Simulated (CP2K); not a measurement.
# CH7BN2OSi (SMILES NC1OB1N[SiH3]), step by step, part 2 of 3

CP2K 2026.2.

**3. A structure relaxation at PM6 (run 2)**

molecule.xyz

```xyz
13

N      0.453900    -1.199400     2.384700
C     -0.031200    -1.016300     0.991700
O     -1.358700    -0.589300     0.910200
B     -0.250300     0.479300     0.560300
N      0.109400     1.582100    -0.387400
Si     0.004700     0.984000    -2.048000
H      0.100954    -0.423240     2.948956
H      1.441205    -1.193320     2.353295
H      0.221200    -1.793100     0.300600
H     -0.604700     2.347500    -0.259200
H      0.361500     2.039100    -2.964200
H     -1.349600     0.533100    -2.315300
H      0.883300    -0.134800    -2.230500
```

qs.inp

```
&GLOBAL
 PROJECT qs
 RUN_TYPE GEO_OPT
 PRINT_LEVEL LOW
&END GLOBAL

&FORCE_EVAL
 METHOD QUICKSTEP
 &DFT
  &QS
   METHOD PM6
   EPS_DEFAULT 1.0E-10
   &SE
    &COULOMB
     CUTOFF [angstrom] 50
     RC_RANGE [angstrom] 0
    &END COULOMB
    &EXCHANGE
     CUTOFF [angstrom] 50
     RC_RANGE [angstrom] 0
    &END EXCHANGE
   &END SE
  &END QS
  # cluster boundary conditions
  &POISSON
   PERIODIC NONE
   POISSON_SOLVER ANALYTIC
  &END POISSON
  # SCF settings
  &SCF
   SCF_GUESS ATOMIC
   EPS_SCF 1.0E-07
   MAX_SCF 150
   ADDED_MOS 2
   &DIAGONALIZATION
    ALGORITHM STANDARD
   &END DIAGONALIZATION
   &MIXING
    METHOD DIRECT_P_MIXING
    ALPHA 0.4
   &END MIXING
  &END SCF
  # extra output
  &PRINT
   &MOMENTS
    PERIODIC F
    REFERENCE COM
    MAX_MOMENT 1
   &END MOMENTS
   &MULLIKEN OFF
   &END MULLIKEN
   &HIRSHFELD OFF
   &END HIRSHFELD
  &END PRINT
 &END DFT
 &SUBSYS
  # box in angstrom
  &CELL
   ABC 18.8 20.1 21.9
   PERIODIC NONE
  &END CELL
  &TOPOLOGY
   COORD_FILE_NAME molecule.xyz
   COORD_FILE_FORMAT XYZ
   &CENTER_COORDINATES
   &END CENTER_COORDINATES
  &END TOPOLOGY
 &END SUBSYS
&END FORCE_EVAL

&MOTION
 &GEO_OPT
  OPTIMIZER LBFGS
  MAX_ITER 100
  MAX_FORCE 4.5E-04
  RMS_FORCE 3.0E-04
 &END GEO_OPT
 # extra output
 &PRINT
  &TRAJECTORY
   &EACH
    GEO_OPT 1
   &END EACH
  &END TRAJECTORY
  &FORCES ON
   &EACH
    GEO_OPT 1
   &END EACH
  &END FORCES
  &RESTART OFF
  &END RESTART
  &RESTART_HISTORY OFF
  &END RESTART_HISTORY
 &END PRINT
&END MOTION
```

The run is started by

```
$ OMP_NUM_THREADS=1 cp2k.psmp -i qs.inp > qs.out 2>&1
```

What it wrote:

```text
CP2K| version string:                                       CP2K version 2026.2
 CP2K| Input file name                                                    qs.inp

 GLOBAL| Basis set file name                                           BASIS_SET
 GLOBAL| Potential file name                                           POTENTIAL
 GLOBAL| Coordinate file name                                       molecule.xyz
 GLOBAL| Method name                                                        CP2K
 GLOBAL| Project name                                                         qs
 GLOBAL| Run type                                                        GEO_OPT
 GLOBAL| FFT library                                                       FFTW3
 GLOBAL| Diagonalization library                                       ScaLAPACK
 GLOBAL| Global print level                                                  LOW
 GLOBAL| Total number of message passing processes                             1
 GLOBAL| Number of threads for this process                                    1
 GLOBAL| CPU model name                                                  UNKNOWN

 GENERATE|  Preliminary Number of Bonds generated:                             0
 GENERATE|  Achieved consistency in connectivity generation.

                                   2008 - 2015

 SEMIEMPIRICAL|                             Coulomb Integral cutoff/taper values
 SEMIEMPIRICAL| Cutoff [a.u.]                                             94.486
 SEMIEMPIRICAL| Taper  [a.u.]                                             94.486
 SEMIEMPIRICAL| Range  [a.u.]                                              0.000

 SEMIEMPIRICAL|                            Exchange Integral cutoff/taper values
 SEMIEMPIRICAL| Cutoff [a.u.]                                             94.486
 SEMIEMPIRICAL| Taper  [a.u.]                                             94.486
 SEMIEMPIRICAL| Range  [a.u.]                                              0.000

 TOTAL NUMBERS AND MAXIMUM NUMBERS

  Total number of            - Atomic kinds:                                   6
                             - Atoms:                                         13
                             - Shell sets:                                    20
                             - Shells:                                        20
                             - Primitive Cartesian functions:                120
                             - Cartesian basis functions:                     37
                             - Spherical basis functions:                     36

  Maximum angular momentum of the orbital basis functions:                     2

 SCF PARAMETERS         Density guess:                                    ATOMIC
                        --------------------------------------------------------
                        max_scf:                                             150
                        max_scf_history:                                       0
                        max_diis:                                              4
                        --------------------------------------------------------
                        eps_scf:                                        1.00E-07
                        eps_scf_history:                                0.00E+00
                        eps_diis:                                       1.00E-01
                        eps_eigval:                                     1.00E-05
                        --------------------------------------------------------
                        level_shift [a.u.]:                             0.000000
                        added MOs                                         2    0
                        --------------------------------------------------------
                        Mixing method:                           DIRECT_P_MIXING
                        --------------------------------------------------------
                        No outer SCF

 *******************************************************************************
 ***                     STARTING GEOMETRY OPTIMIZATION                      ***
 ***                                 L-BFGS                                  ***
 *******************************************************************************

 L-BFGS| RUNNING THE L-BFGS-B CODE
 L-BFGS| Machine precision = 2.220D-16

 L-BFGS| N =           39    M =            5
 L-BFGS| This problem is unconstrained.

 L-BFGS| At X0         0 variables are exactly at the bounds

 --------------------------
 OPTIMIZATION STEP:      1
 --------------------------

 Extrapolation method: initial_guess

 Number of electrons:                                                         34
 Number of occupied orbitals:                                                 17
 Number of molecular orbitals:                                                19

 Number of orbital functions:                                                 36
 Number of independent orbital functions:                                     36

 SCF WAVEFUNCTION OPTIMIZATION

[... 42 lines left out ...]
 SE_DIPOLE| Moment [Debye]         -1.26348031      -3.43894585       1.52272059
[... 104 lines left out ...]
  Heat of formation [kcal/mol]:                               -27.44624067835315
[... 32 lines left out ...]
 OPT| RMS gradient is converged                                               NO
[... 76 lines left out ...]
 OPT| RMS step size is converged                                              NO
[... 73 lines left out ...]
 OPT| Total energy [hartree]                                      -36.6259602202
[... 70 lines left out ...]
 SE_DIPOLE| Dipole type                                             non-periodic
[... 49 lines left out ...]
  Step     Update method      Time    Convergence         Total energy    Change
[... 57 lines left out ...]
 OPT| Convergence limit for maximum gradient                        0.0004500000
[... 73 lines left out ...]
 OPT| Convergence limit for maximum step size                       0.0030000000
[... 64 lines left out ...]
 SE_DIPOLE| Moment [a.u.]          -0.79231938      -0.93078964       0.31046371
[... 67 lines left out ...]
 OPT| Maximum step size is converged                                          NO
[... 65 lines left out ...]
 SE_DIPOLE| Moment [Debye]         -1.93492720      -2.52262871       1.04844910
[... 71 lines left out ...]
  Total energy [eV]:                                         -996.95450465130671
[... 34 lines left out ...]
 OPT| Convergence limit for RMS gradient                            0.0003000000
[... 72 lines left out ...]
 OPT| Convergence limit for RMS step size                           0.0015000000
[... 63 lines left out ...]
 SE_DIPOLE| Derivative [a.u.]       0.00000000       0.00000000       0.00000000
[... 73 lines left out ...]
  Heat of formation [kcal/mol]:                               -44.16504462465033
[... 32 lines left out ...]
 OPT| RMS gradient is converged                                               NO
[... 70 lines left out ...]
 OPT| RMS step size is converged                                              NO
[... 69 lines left out ...]
 OPT| Total energy [hartree]                                      -36.6417358182
[... 59 lines left out ...]
 OPT| RMS step size is converged                                              NO
[... 65 lines left out ...]
 OPT| Total energy [hartree]                                      -36.6650729979
[... 66 lines left out ...]
 SE_DIPOLE| Dipole type                                             non-periodic
[... 49 lines left out ...]
  Step     Update method      Time    Convergence         Total energy    Change
[... 50 lines left out ...]
 OPT| Convergence limit for maximum gradient                        0.0004500000
[... 66 lines left out ...]
 OPT| Convergence limit for maximum step size                       0.0030000000
[... 61 lines left out ...]
 SE_DIPOLE| Moment [a.u.]          -0.23714569      -0.30921954       0.35294609
[... 61 lines left out ...]
  *** SCF run converged in    10 steps ***
[... 38 lines left out ...]
 OPT| Maximum gradient is converged                                           NO
[... 66 lines left out ...]
 OPT| Maximum step size is converged                                          NO
[... 59 lines left out ...]
 SE_DIPOLE| Moment [Debye]         -0.65615148      -0.74658058       0.85675488
[... 67 lines left out ...]
  Total energy [eV]:                                         -997.70968881159672
[... 34 lines left out ...]
 OPT| Convergence limit for RMS gradient                            0.0003000000
[... 66 lines left out ...]
 OPT| Convergence limit for RMS step size                           0.0015000000
[... 55 lines left out ...]
 SE_DIPOLE| Derivative [a.u.]       0.00000000       0.00000000       0.00000000
[... 73 lines left out ...]
  Heat of formation [kcal/mol]:                               -59.74157890706336
[... 60 lines left out ...]
 OPT| Total energy [hartree]                                      -36.6651766823
[... 64 lines left out ...]
 SE_DIPOLE| Dipole type                                             non-periodic
[... 49 lines left out ...]
  Step     Update method      Time    Convergence         Total energy    Change
[... 51 lines left out ...]
 OPT| Convergence limit for maximum gradient                        0.0004500000
[... 70 lines left out ...]
 OPT| Convergence limit for maximum step size                       0.0030000000
[... 57 lines left out ...]
 SE_DIPOLE| Moment [a.u.]          -0.25779481      -0.34073892       0.35596821
[... 64 lines left out ...]
  *** SCF run converged in    13 steps ***
[... 6 lines left out ...]
  Total energy [eV]:                                         -997.71095280883253

  Atomic reference energy [eV]:                               995.11908297340551
  Heat of formation [kcal/mol]:                               -59.76994304948083

 SE_DIPOLE| Dipole type                                             non-periodic
 SE_DIPOLE| Moment [a.u.]          -0.25850445      -0.34086493       0.35741612
 SE_DIPOLE| Moment [Debye]         -0.65705270      -0.86639214       0.90846108
 SE_DIPOLE| Derivative [a.u.]       0.00000000       0.00000000       0.00000000

 ENERGY| Total FORCE_EVAL ( QS ) energy [hartree]            -36.665204462523043

 L-BFGS| At iterate   75    f= -3.66652D+01    |proj g|=  3.05853D-04

 OPT| **************************************************************************
 OPT| Step number                                                             75
 OPT| Optimization method                                                  LBFGS
 OPT| Total energy [hartree]                                      -36.6652044625
 OPT| Effective energy change [hartree]                            -0.0000045964
 OPT| Decrease in energy                                                     YES
 OPT| Used time [s]                                                        0.043
 OPT|
 OPT| Maximum step size                                             0.0014621711
 OPT| Convergence limit for maximum step size                       0.0030000000
 OPT| Maximum step size is converged                                         YES
 OPT|
 OPT| RMS step size                                                 0.0005854785
 OPT| Convergence limit for RMS step size                           0.0015000000
 OPT| RMS step size is converged                                             YES
 OPT|
 OPT| Maximum gradient                                              0.0003058533
 OPT| Convergence limit for maximum gradient                        0.0004500000
 OPT| Maximum gradient is converged                                          YES
 OPT|
 OPT| RMS gradient                                                  0.0001491515
 OPT| Convergence limit for RMS gradient                            0.0003000000
 OPT| RMS gradient is converged                                              YES
 OPT| **************************************************************************
 OPT| Estimated peak process memory after this step [MiB]                    140

 *******************************************************************************
 ***                    GEOMETRY OPTIMIZATION COMPLETED                      ***
 *******************************************************************************

 write_final_structure: Optimization converged, writing XYZ file gladly:
  qs-FINAL-1_75.xyz

 write_final_structure: Optimization converged, writing CIF file gladly:
  qs-FINAL-1_75.cif

 write_final_structure: Done!

                    Reevaluating energy at the minimum

 Extrapolation method: ASPC

 Number of electrons:                                                         34
 Number of occupied orbitals:                                                 17
 Number of molecular orbitals:                                                19

 Number of orbital functions:                                                 36
 Number of independent orbital functions:                                     36

 SCF WAVEFUNCTION OPTIMIZATION

  Step     Update method      Time    Convergence         Total energy    Change
  ------------------------------------------------------------------------------
     1 P_Mix/Diag. 0.40E+00    0.0     0.00248625       -36.6651578924 -3.67E+01
     2 P_Mix/Diag. 0.40E+00    0.0     0.00174645       -36.6651720823 -1.42E-05
     3 DIIS/Diag.  0.17E-03    0.0     0.00181692       -36.6651824816 -1.04E-05
     4 DIIS/Diag.  0.44E-04    0.0     0.00015106       -36.6652043872 -2.19E-05
     5 DIIS/Diag.  0.74E-04    0.0     0.00009798       -36.6652042619  1.25E-07
     6 DIIS/Diag.  0.55E-04    0.0     0.00027982       -36.6652043517 -8.99E-08
     7 DIIS/Diag.  0.14E-05    0.0     0.00000549       -36.6652044624 -1.11E-07
     8 DIIS/Diag.  0.65E-06    0.0     0.00000332       -36.6652044625 -6.46E-11
     9 DIIS/Diag.  0.14E-06    0.0     0.00000034       -36.6652044625 -1.56E-11
    10 DIIS/Diag.  0.80E-07    0.0     0.00000008       -36.6652044625 -3.27E-13

  *** SCF run converged in    10 steps ***

  Core-core repulsion energy [eV]:                           2589.96492269246119
  Core Hamiltonian energy [eV]:                             -1609.32722249740459
  Two-electron integral energy [eV]:                        -3956.69730600777802
  Electronic energy [eV]:                                   -3587.67587550129383

  Total energy [eV]:                                         -997.71095280883230

  Atomic reference energy [eV]:                               995.11908297340551
  Heat of formation [kcal/mol]:                               -59.76994304947637

 SE_DIPOLE| Dipole type                                             non-periodic
 SE_DIPOLE| Moment [a.u.]          -0.25850454      -0.34086429       0.35741539
 SE_DIPOLE| Moment [Debye]         -0.65705293      -0.86639053       0.90845922
 SE_DIPOLE| Derivative [a.u.]       0.00000000       0.00000000       0.00000000

 ENERGY| Total FORCE_EVAL ( QS ) energy [hartree]            -36.665204462522929

 MEMORY| Estimated peak process memory [MiB]                                 140

 -------------------------------------------------------------------------------
 -                                                                             -
 -                                T I M I N G                                  -
 -                                                                             -
 -------------------------------------------------------------------------------
 SUBROUTINE                       CALLS  ASD         SELF TIME        TOTAL TIME
                                MAXIMUM       AVERAGE  MAXIMUM  AVERAGE  MAXIMUM
 CP2K                                 1  1.0    0.003    0.003    3.551    3.551
 cp_geo_opt                           1  2.0    0.000    0.000    3.538    3.538
 geoopt_lbfgs                         1  3.0    0.002    0.002    3.538    3.538
 cp_opt_gopt_step                    75  4.0    0.013    0.013    3.507    3.507
 cp_eval_at                          81  5.0    0.012    0.012    3.500    3.500
 qs_forces                           80  6.0    0.009    0.009    3.458    3.458
 qs_energies                         81  7.0    0.003    0.003    3.125    3.125
 scf_env_do_scf                      81  8.0    0.003    0.003    2.832    2.832
 scf_env_do_scf_inner_loop         1183  9.0    0.069    0.069    2.829    2.829
 qs_scf_new_mos                    1183 10.0    0.012    0.012    1.855    1.855
 calculate_dm_sparse               1263 11.0    0.007    0.007    1.105    1.105
 cp_dbcsr_plus_fm_fm_t             1263 12.0    0.015    0.015    1.094    1.094
 rebuild_ks_matrix                 1263 10.8    0.003    0.003    0.908    0.908
 build_se_fock_matrix              1263 11.8    0.015    0.015    0.905    0.905
 dbcsr_multiply_generic            1263 13.0    0.047    0.047    0.821    0.821
 -------------------------------------------------------------------------------

 -------------------------------------------------------------------------------
```

It took 3.9 s on 1 thread of Arm Neoverse N1, shared host; peak memory 0.14 GiB.

Step by step:

| step | energy from the first frame kept (eV) | largest force (eV/Å) |
| --- | --- | --- |
| 1 | 0.0000 | 2.8774 |
| 5 | -0.4700 | 0.9799 |
| 9 | -0.6452 | 0.4897 |
| 13 | -0.7463 | 0.4474 |
| 17 | -0.8241 | 0.4661 |
| 21 | -0.9531 | 0.7258 |
| 25 | -1.1136 | 0.7270 |
| 29 | -1.1863 | 0.4840 |
| 33 | -1.2240 | 0.1939 |
| 37 | -1.2756 | 0.3391 |
| 41 | -1.3227 | 0.2211 |
| 45 | -1.3499 | 0.2582 |
| 49 | -1.3687 | 0.1185 |
| 53 | -1.3862 | 0.5867 |
| 57 | -1.3954 | 0.5138 |
| 61 | -1.3992 | 0.1159 |
| 65 | -1.4001 | 0.1515 |
| 69 | -1.4008 | 0.0598 |
| 73 | -1.4015 | 0.0296 |
| 76 | -1.4017 | 0.0172 |

After the run. Bond lengths: N1–C2 1.414 Å, C2–B4 1.573 Å, O3–B4 1.369 Å, B4–N5 1.407 Å, N5–Si6 1.767 Å, N1–H7 1.016 Å, N1–H8 1.013 Å, C2–H9 1.093 Å, N5–H10 1.024 Å, Si6–H11 1.474 Å, Si6–H12 1.472 Å, Si6–H13 1.472 Å. Some angles: N1–C2–B4 123.7°, C2–B4–O3 66.3°, C2–B4–N5 150.9°, O3–B4–N5 142.9°, B4–N5–Si6 124.9°, N1–C2–H9 115.4°, B4–C2–H9 120.9°, C2–N1–H7 114.5°, C2–N1–H8 115.1°, B4–N5–H10 112.1°. A long bond or contact: C2–O3 1.617 Å.

(Continued in part 3 of 3.)
